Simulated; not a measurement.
# CaMn2Bi2: relaxing cell and atoms

The task, for CaMn2Bi2: one run (relaxing cell and atoms).

Computed with an electronic-structure code (DFT r2SCAN, scalar-relativistic, plane waves, PAW, unless a step's input says otherwise).

## 1. The system as given

Symmetry: P2_1/m, No. 11, monoclinic system. Conventional cell: a = 7.212 Å, b = 4.060 Å, c = 7.260 Å, α = 90.00°, β = 94.85°, γ = 90.00°. Around Bi (site symmetry m) lie 5 Mn at 2.69 to 2.89 Å and 3 Ca at 2.97 to 3.00 Å. Bi (site symmetry m) has 4 Mn at 2.67 to 2.73 Å in its first shell of neighbours. Mn (site symmetry m) is surrounded by 4 Bi at 2.67 to 2.70 Å and 5 Mn at 2.69 to 2.84 Å. Mn (site symmetry m) is surrounded by 3 Mn at 2.69 to 2.84 Å and 5 Bi at 2.73 to 2.89 Å. Ca (site symmetry m) has 6 Bi at 2.97 to 3.15 Å in its first shell of neighbours.

As a file:

```cif
data_structure
_symmetry_space_group_name_H-M 'P2_1/m'
_symmetry_Int_Tables_number 11
_cell_length_a 7.2120
_cell_length_b 4.0600
_cell_length_c 7.2600
_cell_angle_alpha 90.000
_cell_angle_beta 94.850
_cell_angle_gamma 90.000
_cell_volume 211.82
loop_
_atom_site_label
_atom_site_type_symbol
_atom_site_symmetry_multiplicity
_atom_site_Wyckoff_symbol
_atom_site_fract_x
_atom_site_fract_y
_atom_site_fract_z
_atom_site_occupancy
Bi1 Bi 2 e 0.75400 0.25000 0.13300 1
Bi2 Bi 2 e 0.23300 0.25000 0.42000 1
Mn1 Mn 2 e 0.11500 0.25000 0.06200 1
Mn2 Mn 2 e 0.00100 0.25000 0.69900 1
Ca1 Ca 2 e 0.52300 0.25000 0.77000 1
```

## 2. Relaxing cell and atoms: CaMn2Bi2, moments +−+−

input.yaml reads:

```yaml
crystal:
  lattice:
    - [7.212, 0.0, 0.0]
    - [0.0, 4.06, 0.0]
    - [-0.613814236, 0.0, 7.2340052588]
  atoms:
    - { symbol: Bi, position: [0.754, 0.25, 0.133] }
    - { symbol: Bi, position: [0.246, 0.75, 0.867] }
    - { symbol: Bi, position: [0.233, 0.25, 0.42] }
    - { symbol: Bi, position: [0.767, 0.75, 0.58] }
    - { symbol: Mn, position: [0.115, 0.25, 0.062], spin: 3.5 }
    - { symbol: Mn, position: [0.885, 0.75, 0.938], spin: -3.5 }
    - { symbol: Mn, position: [0.001, 0.25, 0.699], spin: 3.5 }
    - { symbol: Mn, position: [0.999, 0.75, 0.301], spin: -3.5 }
    - { symbol: Ca, position: [0.523, 0.25, 0.77] }
    - { symbol: Ca, position: [0.477, 0.75, 0.23] }
magnetization:
  spin_polarized: true
scf:
  occupations: { method: gaussian, width: 0.03 }
output:
  forces: true
  stress: true
  eigenvalues: true
  populations: true
hamiltonian:
  xc: r2scan
kpoints:
  mp_grid: { grid: [6, 10, 6] }
relax:
  f_tol: 0.01
  max_steps: 70
  cell: { stress_tol: 0.05, p_target: 0 }
```

Started as:

```sh
> dft run input.yaml --threads 16 --pin off --max-ram 16384MiB --backend cpu --events-out ev --progress --plain --runs-dir out
```

Output:

```text
Warning: RAYON_NUM_THREADS=16 ignored (pool sized by the plan → 16); use --threads N
Engine: dft, x86_64-unknown-linux-gnu
Pseudopotentials: kind: paw
Pseudopotential: Bi, paw, valence charge 15, recommended cutoff 500 eV (meta_gga), Bi.paw
Pseudopotential: Mn, paw, valence charge 15, recommended cutoff 500 eV (meta_gga), Mn.paw
Pseudopotential: Ca, paw, valence charge 10, recommended cutoff 500 eV (meta_gga), Ca.paw
Functional definition: r2SCAN
  parameter k0 = 0.174
  parameter k1 = 0.065
  parameter a1 = 4.9479
  exchange = r2scan_x(k0 = k0, k1 = k1, a1 = a1)
  correlation = r2scan_c
Crystal: 10 atoms, lattice volume = 211.817 Å³
Basis set: ecut = 500 eV, 5383 PW (Γ), exchange–correlation on 216×120×216 points (64 copies of the dense FFT grid, shifted against one another)
Bands: 93, of which v1, the nominal top of the filled ones, is band 70 counted from 1 (69 counted from 0)
Symmetry: 2 space group operations
Space group: Pm (ITA 6), of the structure as read, at distance tolerance 6.0e-5 Å
Magnetic group: BNS 11.52 (UNI 59), of the structure as read, at distance tolerance 6.0e-5 Å
k-points: 120 of 360 (time reversal used)
Non-local potential: Bi, projectors of the file, l = 0: 2, l = 1: 2, l = 2: 2, l = 3: 2
Non-local potential: Mn, projectors of the file, l = 0: 3, l = 1: 2, l = 2: 3, l = 3: 1
Non-local potential: Ca, projectors of the file, l = 0: 3, l = 1: 2, l = 2: 2
PAW form: soft (Blöchl's): semilocal exchange-correlation on the pseudo side does not see the compensation charge
PAW frozen core: Bi, regenerated for the run's functional (the file was generated under x = pbe(κ = 0.804, μ = 0.2195149727645171), c = pbe(β = 0.06672455060314922))
PAW frozen core: Mn, regenerated for the run's functional (the file was generated under x = pbe(κ = 0.804, μ = 0.2195149727645171), c = pbe(β = 0.06672455060314922))
PAW frozen core: Ca, regenerated for the run's functional (the file was generated under x = pbe(κ = 0.804, μ = 0.2195149727645171), c = pbe(β = 0.06672455060314922))
PAW one-centre angular grid: Bi, 590 points (default); XC on 160 Gauss nodes
PAW one-centre angular grid: Mn, 590 points (default); XC on 160 Gauss nodes
PAW one-centre angular grid: Ca, 302 points (default); XC on 160 Gauss nodes
Initial density: superposition of atomic densities (chi_scale 0.1, normalization cell, long waves kept (reshape's long-wave potential 0.06 eV rms))
Starting moments: Σ|m| = 14 μB on 4 of 10 sites
Starting magnetic order: antiferromagnet; an inversion exchanges its spin sublattices: spin-degenerate at every k-point
Initial wavefunctions: pseudopotential atomic-orbital guess
Functional: x = r2scan, c = r2scan; τ floored in thin density (d = 2e-4 eV/Å³)
SCF iter   1: F=—  HF=-68904.089141 eV  |F-HF|=—  |Δ(HF+E_count)|=         —  Δρ=3.39e-2 (↑3.39e-2 ↓3.39e-2)  dr2=1.63e1  dr2_τ=7.99e-2  dr2_m=8.79e-1  M=-0.001 μB ∫|m|=15.388 μB  β_m=0.30  ethr=3.10e-3  ⟨swp⟩=6.8  Hψ=92281  notcnv=0  defer=1919
Mixer restart at iter 1: flushing history
preconditioner: auto → Kerker (q_TF=auto, 2.546 Å⁻¹)  [metal: Δε(μ)=0.000 eV  Ē_g=15.787 eV  σ=0.030 eV  W_gap=0.00  n_scr=64 (ndim 8)  ℏωp=26.0 eV  f_vac=0.000  D(μ)=9.32/eV (n_scr^D=80)]
spin=Collinear: Kerker preconditioning applied to the charge; magnetization (m = ρ↑ − ρ↓) channel mixes plain (no charge-response kernel on spin).
SCF iter   2: F=—  HF=-68904.407877 eV  |F-HF|=—  |Δ(HF+E_count)|=   3.19e-1  Δρ=2.46e-2 (↑2.46e-2 ↓2.46e-2)  dr2=8.30e0  dr2_τ=1.99e-2  dr2_m=5.09e-1  M=-0.000 μB ∫|m|=15.524 μB  β_m=0.30  ethr=3.10e-3  ⟨swp⟩=2.0  Hψ=27705  notcnv=0  defer=3488  κ⁻¹=1.0e0(r=1)
SCF iter   3: F=—  HF=-68905.243004 eV  |F-HF|=—  |Δ(HF+E_count)|=   8.35e-1  Δρ=8.87e-3 (↑8.87e-3 ↓8.87e-3)  dr2=1.79e0  dr2_τ=3.24e-3  dr2_m=5.35e-2  M=-0.000 μB ∫|m|=15.834 μB  β_m=0.30  ethr=3.10e-3  ⟨swp⟩=3.0  Hψ=36754  notcnv=0  defer=3488  κ⁻¹=3.2e-2(r=2)
SCF iter   4: F=—  HF=-68905.182990 eV  |F-HF|=—  |Δ(HF+E_count)|=   6.00e-2  Δρ=5.54e-3 (↑5.54e-3 ↓5.54e-3)  dr2=6.60e-1  dr2_τ=2.74e-3  dr2_m=8.99e-3  M=-0.000 μB ∫|m|=16.049 μB  β_m=0.30  ethr=1.28e-3  ⟨swp⟩=2.6  Hψ=29844  notcnv=0  defer=3556  κ⁻¹=1.1e-2(r=3)
SCF iter   5: F=—  HF=-68905.073260 eV  |F-HF|=—  |Δ(HF+E_count)|=   1.10e-1  Δρ=2.88e-3 (↑2.87e-3 ↓2.88e-3)  dr2=7.90e-2  dr2_τ=7.84e-4  dr2_m=3.64e-3  M=-0.000 μB ∫|m|=16.303 μB  β_m=0.30  ethr=4.71e-4  ⟨swp⟩=2.9  Hψ=31352  notcnv=0  defer=3556  κ⁻¹=1.5e-3(r=4)
SCF iter   6: F=—  HF=-68905.192973 eV  |F-HF|=—  |Δ(HF+E_count)|=         —  Δρ=3.49e-3 (↑3.49e-3 ↓3.49e-3)  dr2=5.14e-2  dr2_τ=6.07e-4  dr2_m=1.51e-2  M=-0.000 μB ∫|m|=16.402 μB  β_m=0.30  ethr=5.64e-5  ⟨swp⟩=2.1  Hψ=30093  notcnv=0  defer=3566
Mixer restart at iter 6: flushing history
SCF iter   7: F=—  HF=-68905.216625 eV  |F-HF|=—  |Δ(HF+E_count)|=   2.37e-2  Δρ=3.10e-3 (↑3.10e-3 ↓3.10e-3)  dr2=4.48e-2  dr2_τ=4.52e-4  dr2_m=1.23e-2  M=-0.000 μB ∫|m|=16.434 μB  β_m=0.30  ethr=3.67e-5  ⟨swp⟩=2.0  Hψ=24615  notcnv=0  defer=3568  κ⁻¹=1.0e0(r=1)
SCF iter   8: F=—  HF=-68905.248199 eV  |F-HF|=—  |Δ(HF+E_count)|=   3.16e-2  Δρ=1.80e-3 (↑1.80e-3 ↓1.80e-3)  dr2=2.31e-2  dr2_τ=9.04e-5  dr2_m=4.57e-3  M=-0.000 μB ∫|m|=16.542 μB  β_m=0.30  ethr=3.20e-5  ⟨swp⟩=2.0  Hψ=30590  notcnv=0  defer=3566  κ⁻¹=1.7e-2(r=2)
SCF iter   9: F=—  HF=-68905.247651 eV  |F-HF|=—  |Δ(HF+E_count)|=   5.48e-4  Δρ=9.78e-4 (↑9.77e-4 ↓9.78e-4)  dr2=4.78e-3  dr2_τ=4.85e-5  dr2_m=1.14e-3  M=-0.000 μB ∫|m|=16.550 μB  β_m=0.30  ethr=1.65e-5  ⟨swp⟩=2.0  Hψ=27604  notcnv=0  defer=3607  κ⁻¹=3.3e-3(r=3)
SCF iter  10: F=—  HF=-68905.248016 eV  |F-HF|=—  |Δ(HF+E_count)|=   3.65e-4  Δρ=2.98e-4 (↑2.98e-4 ↓2.98e-4)  dr2=8.40e-4  dr2_τ=5.23e-6  dr2_m=5.14e-5  M=-0.000 μB ∫|m|=16.554 μB  β_m=0.30  ethr=3.41e-6  ⟨swp⟩=2.0  Hψ=38727  notcnv=0  defer=3613  κ⁻¹=8.4e-4(r=4)
SCF iter  11: F=—  HF=-68905.248305 eV  |F-HF|=—  |Δ(HF+E_count)|=   2.89e-4  Δρ=2.64e-4 (↑2.64e-4 ↓2.64e-4)  dr2=3.75e-4  dr2_τ=2.66e-6  dr2_m=7.91e-5  M=-0.000 μB ∫|m|=16.555 μB  β_m=0.30  ethr=6.00e-7  ⟨swp⟩=2.0  Hψ=27740  notcnv=0  defer=3613  κ⁻¹=8.3e-4(r=5)
SCF iter  12: F=—  HF=-68905.248551 eV  |F-HF|=—  |Δ(HF+E_count)|=   2.46e-4  Δρ=1.10e-4 (↑1.10e-4 ↓1.10e-4)  dr2=8.60e-5  dr2_τ=6.81e-7  dr2_m=8.10e-6  M=-0.000 μB ∫|m|=16.558 μB  β_m=0.30  ethr=2.68e-7  ⟨swp⟩=2.0  Hψ=39006  notcnv=0  defer=3613  κ⁻¹=2.3e-4(r=6)
SCF iter  13: F=—  HF=-68905.248573 eV  |F-HF|=—  |Δ(HF+E_count)|=   2.19e-5  Δρ=7.51e-5 (↑7.51e-5 ↓7.51e-5)  dr2=3.02e-5  dr2_τ=3.45e-7  dr2_m=5.07e-6  M=-0.000 μB ∫|m|=16.561 μB  β_m=0.30  ethr=6.14e-8  ⟨swp⟩=2.0  Hψ=37158  notcnv=0  defer=3605  κ⁻¹=1.1e-4(r=7)
SCF iter  14: F=—  HF=-68905.248597 eV  |F-HF|=—  |Δ(HF+E_count)|=   2.42e-5  Δρ=4.65e-5 (↑4.65e-5 ↓4.65e-5)  dr2=9.17e-6  dr2_τ=1.01e-7  dr2_m=2.58e-6  M=-0.000 μB ∫|m|=16.563 μB  β_m=0.30  ethr=2.16e-8  ⟨swp⟩=2.0  Hψ=37716  notcnv=0  defer=3605  κ⁻¹=2.1e-5(r=8)
SCF iter  15: F=—  HF=-68905.248605 eV  |F-HF|=—  |Δ(HF+E_count)|=   7.78e-6  Δρ=2.75e-5 (↑2.75e-5 ↓2.75e-5)  dr2=4.42e-6  dr2_τ=3.16e-8  dr2_m=8.67e-7  M=-0.000 μB ∫|m|=16.564 μB  β_m=0.30  ethr=6.55e-9  ⟨swp⟩=2.0  Hψ=36332  notcnv=0  defer=3605  κ⁻¹=2.5e-5(r=8)
SCF iter  16: F=—  HF=-68905.248606 eV  |F-HF|=—  |Δ(HF+E_count)|=   1.20e-6  Δρ=1.61e-5 (↑1.61e-5 ↓1.61e-5)  dr2=1.57e-6  dr2_τ=1.32e-8  dr2_m=2.61e-7  M=-0.000 μB ∫|m|=16.564 μB  β_m=0.30  ethr=3.16e-9  ⟨swp⟩=2.0  Hψ=38678  notcnv=0  defer=3605  κ⁻¹=3.4e-6(r=8)
SCF iter  17: F=—  HF=-68905.248609 eV  |F-HF|=—  |Δ(HF+E_count)|=   2.64e-6  Δρ=9.71e-6 (↑9.70e-6 ↓9.71e-6)  dr2=1.01e-6  dr2_τ=6.04e-9  dr2_m=3.38e-8  M=-0.000 μB ∫|m|=16.566 μB  β_m=0.30  ethr=1.12e-9  ⟨swp⟩=2.0  Hψ=38944  notcnv=0  defer=3605  κ⁻¹=5.4e-6(r=8)
SCF iter  18: F=—  HF=-68905.248610 eV  |F-HF|=—  |Δ(HF+E_count)|=   1.07e-6  Δρ=7.76e-6 (↑7.75e-6 ↓7.76e-6)  dr2=6.57e-7  dr2_τ=2.26e-9  dr2_m=3.74e-8  M=-0.000 μB ∫|m|=16.566 μB  β_m=0.30  ethr=7.22e-10  ⟨swp⟩=2.0  Hψ=36979  notcnv=0  defer=3605  κ⁻¹=2.5e-5(r=8)
SCF iter  19: F=—  HF=-68905.248610 eV  |F-HF|=—  |Δ(HF+E_count)|=   2.94e-7  Δρ=1.68e-6 (↑1.68e-6 ↓1.68e-6)  dr2=5.06e-8  dr2_τ=2.17e-10  dr2_m=5.92e-10  M=-0.000 μB ∫|m|=16.566 μB  β_m=0.30  ethr=4.69e-10  ⟨swp⟩=2.0  Hψ=37006  notcnv=0  defer=3605  κ⁻¹=1.7e-5(r=8)
SCF iter  20: F=-68905.248610 eV  HF=-68905.248610 eV  |F-HF|=4.45e-8  |Δ(HF+E_count)|=   9.91e-9  Δρ=3.34e-6 (↑3.34e-6 ↓3.34e-6)  dr2=7.39e-8  dr2_τ=6.38e-10  dr2_m=5.46e-9  M=-0.000 μB ∫|m|=16.566 μB  ethr=3.62e-11  ⟨swp⟩=11.1  Hψ=126210  notcnv=0
SCF 1 converged in 20 iterations: F = -68905.248610 eV  dr2 = 7.39e-8
relax step   1: F+E_penalty+E_count = -68905.24860992 eV  Δ(F+E_penalty+E_count) = +0.000e0 eV  max|allowed force component| = 8.655e-1 eV/Å  Δτ_max = 0.0000 Å  P = +14.076 GPa  Ω = 211.817 Å³  (20 SCF iters, dr2 threshold 1.00e-7 eV, accepted)
[... from here on, the SCF cycles and remarks between the steps are left out ...]
relax step   2: F+E_penalty+E_count = -68907.02034161 eV  Δ(F+E_penalty+E_count) = -1.772e0 eV  max|allowed force component| = 4.625e-1 eV/Å  Δτ_max = 0.0898 Å  P = +3.971 GPa  Ω = 242.063 Å³  energy of the carried Pulay correction = -1.057e-2 eV  (16 SCF iters, dr2 threshold 1.00e-6 eV, accepted)
relax step   3: F+E_penalty+E_count = -68907.39401515 eV  Δ(F+E_penalty+E_count) = -3.737e-1 eV  max|allowed force component| = 1.410e-1 eV/Å  Δτ_max = 0.1199 Å  P = +0.814 GPa  Ω = 259.034 Å³  energy of the carried Pulay correction = -1.591e-2 eV  (11 SCF iters, dr2 threshold 1.00e-6 eV, accepted)
relax step   4: F+E_penalty+E_count = -68907.42353387 eV  Δ(F+E_penalty+E_count) = -2.952e-2 eV  max|allowed force component| = 5.642e-2 eV/Å  Δτ_max = 0.0354 Å  P = +0.115 GPa  Ω = 263.802 Å³  energy of the carried Pulay correction = -1.735e-2 eV  (10 SCF iters, dr2 threshold 1.00e-6 eV, accepted)
relax step   5: F+E_penalty+E_count = -68907.42080430 eV  Δ(F+E_penalty+E_count) = +2.730e-3 eV  max|allowed force component| = 7.359e-2 eV/Å  Δτ_max = 0.0676 Å  P = +0.018 GPa  Ω = 265.143 Å³  energy of the carried Pulay correction = -1.775e-2 eV  (11 SCF iters, dr2 threshold 1.99e-7 eV, rejected (line search))
relax step   6: F+E_penalty+E_count = -68907.42690038 eV  Δ(F+E_penalty+E_count) = -3.367e-3 eV  max|allowed force component| = 1.136e-2 eV/Å  Δτ_max = 0.0329 Å  P = +0.002 GPa  Ω = 264.754 Å³  energy of the carried Pulay correction = -1.763e-2 eV  (16 SCF iters, accepted)
relax step   7: F+E_penalty+E_count = -68907.42702512 eV  Δ(F+E_penalty+E_count) = -1.247e-4 eV  max|allowed force component| = 3.751e-3 eV/Å  Δτ_max = 0.0036 Å  P = -0.001 GPa  Ω = 264.766 Å³  energy of the carried Pulay correction = -1.763e-2 eV  (11 SCF iters, dr2 threshold 8.06e-9 eV, accepted)
relax step   8: F+E_penalty+E_count = -68907.45418245 eV  Δ(F+E_penalty+E_count) = -2.716e-2 eV  max|allowed force component| = 4.310e-3 eV/Å  Δτ_max = 0.0000 Å  P = +0.033 GPa  Ω = 264.766 Å³  stress off target by 4.05e-2 GPa  SCF on the basis re-selected at this cell (its energy is not comparable with the rows above)  (16 SCF iters)
basis re-selected at this cell: Δ(F+E_penalty+E_count) = -2.716e-2 eV, ΔP = +0.034 GPa vs the last step (what re-selecting the basis moved, of the pressure what is left beyond the Pulay correction that the steps carried, after the strain that the cell walked since its last selection, with what the two solves' SCF thresholds leave and, on support functions, any second-order correction that the steps lacked; it is no measure of the basis error at this ecutwfc). The dense FFT grid was sized anew with the basis: this SCF ran on 60×36×60 points, the steps before it on 54×30×54, so part of this shift can come from that change (see relax.cell in the input reference). This SCF's stress stands 4.05e-2 GPa from its target on what of the cell is left free (relax.cell.stress_tol is 5.00e-2 GPa) and its largest allowed force component is 4.31e-3 eV/Å (relax.f_tol is 1.00e-2 eV/Å): within both
SCF converged after 16 iterations
Stability not checked: this state was not tested for a lower state beside it, because the mixer in use, unlike msr1, does not test its closes by its own steps (another_mixer; see scf.mixing.algorithm and scf.lower_state_search)
Magnetization: -0.0000 μB (70.0000 up, 70.0000 down)
Absolute magnetization: 18.6227 μB (∫|ρ↑−ρ↓|, with the PAW one-centre terms)
Spin contamination: 9.4417 ħ² per cell (⟨S²⟩ above its minimum at these occupations)
Per-site moments (μB) at R_I (Å): [(0.017362754733141608, 1.1419461657912462), (-0.017362755487418793, 1.1419461675121718), (0.014534577066305484, 1.1512182318736914), (-0.014534577061377238, 1.1512182320915474), (4.105982644515172, 1.1419461657912462), (-4.105982647060086, 1.1419461675121718), (4.362710052390714, 1.184687909302385), (-4.362710051825506, 1.1846879095523384), (-0.0063853243796121685, 1.331059423529214), (0.006385324632480059, 1.3310594248741134)]
Free energy (F): -68907.454182 eV
Harris-Foulkes:  -68907.454182 eV  (|F-HF|=2.91e-11)
Internal energy: -68907.454182 eV  (E = F + TS)
E sigma→0 (E₀):  -68907.454182 eV
Entropy (-TS):   -0.000000 eV (-0.000 meV/atom)
Fermi energy:    10.440386 eV
--- Per-component energies (eV) ---
  E_band       = -2027.439775
  E_kinetic    = 2965.660722
  E_local      = -18925.335855  (includes V_loc(G=0)·N_el)
  E_nonlocal   = 3374.830370
  E_hartree    = 7349.457175
  E_xc         = -1261.668625
  E_vxc        = -1639.473017  (∫ρ·V_xc dr)
  E_paw        = -49755.671621  (= ΣΔE_a)
  E_vpaw       = -2612.041739  (= ΣTr[D̂ρ^β])
  E_aug_tail   = -0.001113  (compensation charges beyond the density's cutoff)
  E_vtau       = 110.006385  (kinetic-family band-sum trace: ∫τ·v_τ [+ j·A + Jᵃ·Aᵃ] dr)
  E_ewald      = -12656.653921
  E_core_change = 1.928686  (= ΣΔE_core)
  E_smearing   = -0.000000  (= −TS)
  E_closure    = -0.000000  (closes the sum)
  Σ components = -68907.454182   (vs F -68907.454182, Δ=0.00e0)
--- Forces (eV/Å), atoms counted from 1 ---
  atom   1  Bi    -0.00082964    -0.00000000     0.00249189
  atom   2  Bi     0.00082964     0.00000000    -0.00249188
  atom   3  Bi     0.00223121    -0.00000000     0.00073988
  atom   4  Bi    -0.00223120     0.00000000    -0.00073988
  atom   5  Mn     0.00078439     0.00000000    -0.00183286
  atom   6  Mn    -0.00078436    -0.00000000     0.00183285
  atom   7  Mn     0.00430974    -0.00000000    -0.00075330
  atom   8  Mn    -0.00430973     0.00000000     0.00075331
  atom   9  Ca    -0.00230718     0.00000000     0.00041595
  atom  10  Ca     0.00230713    -0.00000000    -0.00041596
  max |Σ_I F_I| component: 2.66e-9 eV/Å
--- Stress (GPa, compression-positive) ---
        0.029637       0.000000       0.002591
        0.000000       0.028660       0.000000
        0.002591       0.000000       0.039836
  P = ⅓ Tr σ = 0.0327 GPa (0.327 kbar)
--- Band table (eV; the first three rows and the last of 240) ---
  k-point 0 ↑: bands = ["-75.4542", "-75.2154", "-69.5939", "-69.5069", "-42.9648", "-42.9339", "-42.9134", "-42.7272", "-42.6876", "-42.6841", "-37.1235", "-37.1048", "-37.0593", "-37.0399", "-36.9994", "-36.9788", "-33.1243", "-33.1195", "-13.2912", "-13.2896", "-13.2843", "-13.2836", "-13.2773", "-13.2555", "-12.8133", "-12.8015", "-12.7996", "-12.7946", "-12.7668", "-12.7649", "-12.7642", "-12.7549", "-12.7478", "-12.7467", "-12.5450", "-12.5436", "-12.5330", "-12.5269", "-12.5263", "-12.5139", "-12.5063", "-12.4971", "-12.4943", "-12.4850", "-1.8419", "-0.9774", "-0.8034", "-0.7154", "5.0046", "5.2656", "5.7778", "6.0601", "6.0948", "6.1217", "6.3020", "6.4224", "6.4251", "6.4979", "6.6100", "6.6964", "7.0827", "7.7882", "8.1935", "8.5075", "8.7992", "9.0559", "9.8385", "9.8610", "10.2211", "10.3309", "10.6356", "11.1481", "11.3865", "11.5951", "11.6487", "11.8347", "11.9878", "12.1146", "12.4114", "12.5904", "12.6527", "12.9206", "13.1803", "13.2193", "13.4031", "13.4453", "13.5515", "14.1154", "14.2404", "14.3223", "14.5579", "14.7032", "15.0118"]
[... 3 lines left out ...]
--- Relaxed structure (7 steps of the walk, 6 accepted, 1 SCFs on fresh bases) ---
  F+E_penalty+E_count = -68907.45418245 eV   max|allowed force component| = 4.310e-3 eV/Å   (the final SCF, on the basis selected at the relaxed cell)
  cell:  # Å, volume = 264.7659 Å³
    - [7.606743289668049, -1.4520475150861135e-17, 0.06539440647866053]
    - [-8.17431074771162e-18, 4.390184064295929, -8.659430639626213e-17]
    - [-0.5818169495886003, -1.530557043217403e-16, 7.923306871750318]
  atoms:
    - { symbol: Bi, position: [0.7603660385262057, 0.25, 0.1114380484689886] }
    - { symbol: Bi, position: [0.23963396072513113, 0.75, 0.8885619516643799] }
    - { symbol: Bi, position: [0.2372165661566522, 0.25, 0.41931096263859036] }
    - { symbol: Bi, position: [0.762783434175633, 0.75, 0.5806890371196558] }
    - { symbol: Mn, position: [0.12051748538819197, 0.25, 0.07896828577877295] }
    - { symbol: Mn, position: [0.8794825133306473, 0.75, 0.9210317144657301] }
    - { symbol: Mn, position: [-0.004140688186814741, 0.25, 0.6827505679821697] }
    - { symbol: Mn, position: [1.0041406884725395, 0.75, 0.31724943163729546] }
    - { symbol: Ca, position: [0.51622568223463, 0.24999999999999997, 0.7474299296223202] }
    - { symbol: Ca, position: [0.4837743191771836, 0.75, 0.2525700706220976] }
--- Löwdin populations: 10 sites ---
  site symbol       q [e]    m [muB]
     0     Bi     16.2952     0.0418
     1     Bi     16.2952    -0.0418
     2     Bi     16.3644     0.0753
     3     Bi     16.3644    -0.0753
     4     Mn     14.1931     4.3212
     5     Mn     14.1931    -4.3212
     6     Mn     14.0709     4.5530
     7     Mn     14.0709    -4.5530
     8     Ca      8.4230     0.0005
     9     Ca      8.4230    -0.0005
  spilling = 0.009333 (of n_electrons = 140.000000)
```

Run time: 6.9 min. Hardware: 16 threads of Intel Xeon 6975P-C (Granite Rapids), shared host; peak memory 6.6 GiB.

Relaxation path:

```csv
step,E - E(step 1) (eV/cell),largest force component (eV/Å),pressure (GPa),volume (Å³)
1,0.0000,0.8655,14.08,211.82
2,-1.7717,0.4625,3.97,242.06
3,-2.1454,0.1410,0.81,259.03
4,-2.1749,0.0564,0.11,263.80
5,-2.1722,0.0736,0.02,265.14
6,-2.1783,0.0114,0.00,264.75
7,-2.1784,0.0038,0.00,264.77
8,-2.2056,0.0043,0.03,264.77
```

Step 1 is the start. Step 8 repeats the geometry before it on a plane-wave basis chosen anew for that cell, so its energy need not be comparable with the rows above. Step 5 was tried and not accepted.

«Before» is this run's own start.

|  | before | after | change |
| --- | --- | --- | --- |
| a (Å) | 7.212 | 7.607 | +5.5 % |
| b (Å) | 4.060 | 4.390 | +8.1 % |
| c (Å) | 7.260 | 7.945 | +9.4 % |
| β (°) | 94.85 | 93.71 | -1.2 % |
| volume (Å³/atom) | 21.18 | 26.48 | +25.0 % |
| shortest distance (Å) | 2.666 | 2.768 | +3.9 % |
| space group (0.01 Å) | P2_1/m | P2_1/m | same |

Per atom:

```tsv
atom	moment in the atom's sphere (μB)	Löwdin electrons
Bi1	0.02	16.30
Bi2	-0.02	16.30
Bi3	0.01	16.36
Bi4	-0.01	16.36
Mn5	4.11	14.19
Mn6	-4.11	14.19
Mn7	4.36	14.07
Mn8	-4.36	14.07
Ca9	-0.01	8.42
Ca10	0.01	8.42
```

The Löwdin counts miss 1.31 of the 140 electrons, which the atomic orbitals do not span, so they are no charges.

## 3. Results

```
step  volume (Å³/atom)  pressure (GPa)  energy (eV)  gap on the mesh (eV)  moment (μB/cell)  largest site moment (μB)     time
   2             26.48             0.0   -68907.454                  0.18              0.00                      4.36  6.9 min
```

```
            quantity                                                                      value
relaxed cell, step 2  a = 7.607 Å, b = 4.390 Å, c = 7.945 Å, α = 90.00°, β = 93.71°, γ = 90.00°
```

In words: The magnetic state reached may not be the lowest one. These runs have no spin-orbit coupling; with Bi it would split and shift bands.
